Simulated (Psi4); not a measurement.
# SiClOF2 (SMILES [O][Si](F)(F)Cl): UB3LYP/def2-SVP

Aim: the vertical doublet–quartet gap of SiClOF2 at UB3LYP/def2-SVP, from 2 runs. 

The calculation is run with Psi4 1.11.

8 further runs of the same task are left out: 7 that didn't finish, 1 set aside as unsound or not needed.

## 1. Starting point

The species is SiClOF2 (5 atoms), meant as a doublet with charge 0. SMILES: `[O][Si](F)(F)Cl`. The shape is that of a PBE0-D4/def2-TZVP optimisation.

Bond lengths: O1–Si2 1.641 Å, Si2–F3 1.569 Å, Si2–F4 1.569 Å, Si2–Cl5 2.005 Å. Angles: O1–Si2–F3 112.3°, O1–Si2–F4 112.3°, O1–Si2–Cl5 102.8°, F3–Si2–F4 106.3°, F3–Si2–Cl5 111.7°, F4–Si2–Cl5 111.7°.

## 2. Energy and gradient at UB3LYP/def2-SVP

The input, clf2osi.json:

```json
{
 "schema_name": "qcschema_input",
 "schema_version": 1,
 "molecule": {
  "schema_name": "qcschema_molecule",
  "schema_version": 2,
  "symbols": ["O", "Si", "F", "F", "Cl"],
  "geometry": [-0.32711159, 0.09202966, 3.06589166, 0.13417055, -0.17423275, 0.01058247, -0.70789141, -2.82192802, -1.02555437, 2.98897981, 0.14059562, -0.72546586, -1.99385003, 2.62426267, -1.40368857],
  "molecular_charge": 0,
  "molecular_multiplicity": 2,
  "fix_symmetry": "c1"
 },
 "driver": "gradient",
 "model": {
  "method": "b3lyp",
  "basis": "def2-SVP"
 },
 "keywords": {
  "reference": "uks",
  "puream": true,
  "e_convergence": 1e-09,
  "d_convergence": 1e-08,
  "scf_type": "pk",
  "dft_radial_points": 99,
  "dft_spherical_points": 590,
  "maxiter": 100,
  "scf_properties": ["DIPOLE", "LOWDIN_CHARGES", "MULLIKEN_CHARGES"]
 }
}
```

Launch:

```
$ psi4 --qcschema clf2osi.json -n 1 --memory 2200MB
```

stdout:

```text
[...]
  Running in c1 symmetry.
[...]
  Nuclear repulsion =  309.297036903644539
[...]
  Multiplicity = 2
[...]
  Nalpha       = 29
  Nbeta        = 28
[...]
    Number of basis functions: 78
[...]
   @UKS iter   1: -1023.80123289784331    7.34961e-02   1.23225e-02 DIIS/ADIIS
[...]
   @UKS iter  16: -1024.30053296828419   -8.18545e-12   9.59260e-09 DIIS
[...]
   @S^2 Observed:                7.527691100E-01
[...]
  @UKS Final Energy: -1024.30053296828419
   => Energetics <=
    Nuclear Repulsion Energy =            309.2970369036445391
    One-Electron Energy =               -2033.7089781747338293
    Two-Electron Energy =                 763.6935015932299393
    DFT Exchange-Correlation Energy =     -63.5820932904248224
    Empirical Dispersion Energy =           0.0000000000000000
    VV10 Nonlocal Energy =                  0.0000000000000000
    Total Energy =                      -1024.3005329682841875
[...]
 Multipole Moments:
 ------------------------------------------------------------------------------------
     Multipole            Electronic (a.u.)      Nuclear  (a.u.)        Total (a.u.)
 ------------------------------------------------------------------------------------
 L = 1.  Multiply by 2.5417464519 to convert [e a0] to [Debye]
 Dipole X            :          0.4210211           -0.5221094           -0.1010883
 Dipole Y            :         -0.3843758            0.5355367            0.1511609
 Dipole Z            :         -1.3894511            1.1473129           -0.2421383
 Magnitude           :                                                    0.3028191
[...]
  Mulliken Charges: (a.u.)
   Center  Symbol    Alpha    Beta     Spin     Total
       1     O     4.58928  3.66203  0.92725 -0.25131
       2    SI     6.49468  6.51724 -0.02256  0.98808
       3     F     4.64532  4.64101  0.00431 -0.28632
       4     F     4.64526  4.64095  0.00431 -0.28620
       5    CL     8.62547  8.53878  0.08669 -0.16424
   Total alpha = 29.00000, Total beta = 28.00000, Total charge = -0.00000
  Lowdin Charges: (a.u.)
   Center  Symbol    Alpha    Beta     Spin     Total
       1     O     4.52421  3.61890  0.90531 -0.14311
[...]
  -Total Gradient:
     Atom            X                  Y                   Z
    ------   -----------------  -----------------  -----------------
       1        0.002398474282    -0.001750742904    -0.012266796103
       2        0.007811283333    -0.008696840070    -0.008365555756
       3        0.007479735609     0.022519986754     0.009350388054
       4       -0.024552432678    -0.003047590692     0.006805901173
       5        0.006888631595    -0.009044234517     0.004392329145
[...]
```

The result, in JSON:

```text
{
 "driver": "gradient",
 "model": {
  "method": "b3lyp",
  "basis": "def2-SVP"
 },
 "success": true,
 "return_result": [0.002398474281555041, -0.0017507429040276266, -0.012266796102736455, 0.007811283333316522, -0.008696840070402188, -0.008365555755850473, 0.00747973560928937, 0.022519986754404753, 0.009350388054110592, -0.024552432677755698, -0.0030475906920488204, 0.006805901172683912, 0.006888631595203101, -0.009044234517443794, 0.004392329144724275],
 "properties": {
  "calcinfo_nbasis": 78,
  "calcinfo_nmo": 78,
  "calcinfo_nalpha": 29,
  "calcinfo_nbeta": 28,
  "calcinfo_natom": 5,
  "nuclear_repulsion_energy": 309.29703690364454,
  "return_energy": -1024.3005329682842,
  "return_gradient": [0.002398474281555041, -0.0017507429040276266, -0.012266796102736455, 0.007811283333316522, -0.008696840070402188, -0.008365555755850473, 0.00747973560928937, 0.022519986754404753, 0.009350388054110592, -0.024552432677755698, -0.0030475906920488204, 0.006805901172683912, 0.006888631595203101, -0.009044234517443794, 0.004392329144724275],
  "scf_one_electron_energy": -2033.7089781747338,
  "scf_two_electron_energy": 763.6935015932299,
  "scf_xc_energy": -63.58209329042482,
  "scf_dipole_moment": [-0.10108830009513609, 0.15116090259731307, -0.2421382813446411],
  "scf_total_energy": -1024.3005329682842,
  "scf_total_gradient": [0.002398474281555041, -0.0017507429040276266, -0.012266796102736455, 0.007811283333316522, -0.008696840070402188, -0.008365555755850473, 0.00747973560928937, 0.022519986754404753, 0.009350388054110592, -0.024552432677755698, -0.0030475906920488204, 0.006805901172683912, 0.006888631595203101, -0.009044234517443794, 0.004392329144724275],
  "scf_iterations": 16
 }
}
```

It took 23 s on 1 thread of AMD EPYC 7R43 (Zen 3), shared host; peak memory 0.75 GiB.

## 3. The quartet

The input, job.inp:

```
memory 2.2 GB

molecule mol {
  0 4
  O     -0.173100     0.048700     1.622400
  Si     0.071000    -0.092200     0.005600
  F     -0.374600    -1.493300    -0.542700
  F      1.581700     0.074400    -0.383900
  Cl    -1.055100     1.388700    -0.742800
  symmetry c1
}

set reference uks
set puream true
set e_convergence 1e-09
set d_convergence 1e-08
set scf_type pk
set dft_radial_points 99
set dft_spherical_points 590
set maxiter 100

energy_value, wavefunction = gradient("b3lyp/def2-SVP", return_wfn=True)
oeprop(wavefunction, "DIPOLE", "MAYER_INDICES", "MULLIKEN_CHARGES", title="B3LYP")
```

Launch:

```
$ psi4 job.inp job.out -n 1
```

job.out:

```text
[...]
  Running in c1 symmetry.
[...]
  Nuclear repulsion =  309.297036644550076
[...]
  Multiplicity = 4
[...]
  Nalpha       = 30
  Nbeta        = 27
[...]
    Number of basis functions: 78
[...]
   @UKS iter   1: -1023.16442513406287    7.10304e-01   1.44590e-02 DIIS/ADIIS
[...]
   @UKS iter  22: -1023.98343697916800   -3.86535e-12   5.53662e-09 DIIS
[...]
   @S^2 Observed:                3.758250963E+00
[...]
  @UKS Final Energy: -1023.98343697916800
   => Energetics <=
    Nuclear Repulsion Energy =            309.2970366445500758
    One-Electron Energy =               -2033.4460514775496449
    Two-Electron Energy =                 763.7240166772381826
    DFT Exchange-Correlation Energy =     -63.5584388234067603
    Empirical Dispersion Energy =           0.0000000000000000
    VV10 Nonlocal Energy =                  0.0000000000000000
    Total Energy =                      -1023.9834369791680047
[...]
  -Total Gradient:
     Atom            X                  Y                   Z
    ------   -----------------  -----------------  -----------------
       1        0.019241641253    -0.013053854262    -0.108195059178
       2       -0.047831885640     0.055044219004     0.047518697205
       3        0.016848477542     0.063398478177     0.014668746970
       4       -0.066799568373    -0.003529300230     0.007928825403
       5        0.078566911043    -0.101878524810     0.037992354576
[...]
 Multipole Moments:
 ------------------------------------------------------------------------------------
     Multipole            Electronic (a.u.)      Nuclear  (a.u.)        Total (a.u.)
 ------------------------------------------------------------------------------------
 L = 1.  Multiply by 2.5417464519 to convert [e a0] to [Debye]
 Dipole X            :         -0.0304612           -0.5221094           -0.5525706
 Dipole Y            :          0.1342119            0.5355367            0.6697487
 Dipole Z            :         -0.9486912            1.1473129            0.1986216
 Magnitude           :                                                    0.8907009
[...]
  Mulliken Charges: (a.u.)
   Center  Symbol    Alpha    Beta     Spin     Total
       1     O     4.67666  3.27740  1.39926  0.04594
       2    SI     7.26530  6.41117  0.85413  0.32353
       3     F     4.64607  4.59861  0.04746 -0.24468
       4     F     4.64598  4.59859  0.04739 -0.24456
       5    CL     8.76599  8.11423  0.65177  0.11978
   Total alpha = 30.00000, Total beta = 27.00000, Total charge =  0.00000
  Mayer Bond Indices:
  Total Bond Index:
[...]
```

Wall time 29 s (1 thread of AMD EPYC 7R43 (Zen 3), shared host); peak memory 0.75 GiB.

## 4. Outcome

Level: UB3LYP/def2-SVP.

| quantity | value |
| --- | --- |
| doublet: total energy | -1024.30053 Eh |
| doublet: dipole moment | 0.77 D |
| doublet: HOMO energy (highest over α and β) | -9.60 eV |
| doublet: LUMO energy (lowest over α and β) | -6.04 eV |
| doublet: ⟨S²⟩ | 0.753 |
| doublet: largest force on an atom | 1.319 eV/Å |
| quartet: total energy | -1023.98344 Eh |
| quartet: dipole moment | 2.26 D |
| quartet: HOMO energy (highest over α and β) | -1.16 eV |
| quartet: ⟨S²⟩ | 3.758 |
| quartet: largest force on an atom | 6.898 eV/Å |
| vertical energy of the quartet above the doublet | 8.629 eV |

In words: At this shape the quartet lies 8.63 eV (833 kJ/mol) above the doublet. The largest force (doublet) is 1.32 eV/Å: the shape isn't a stationary point for this species at this level.
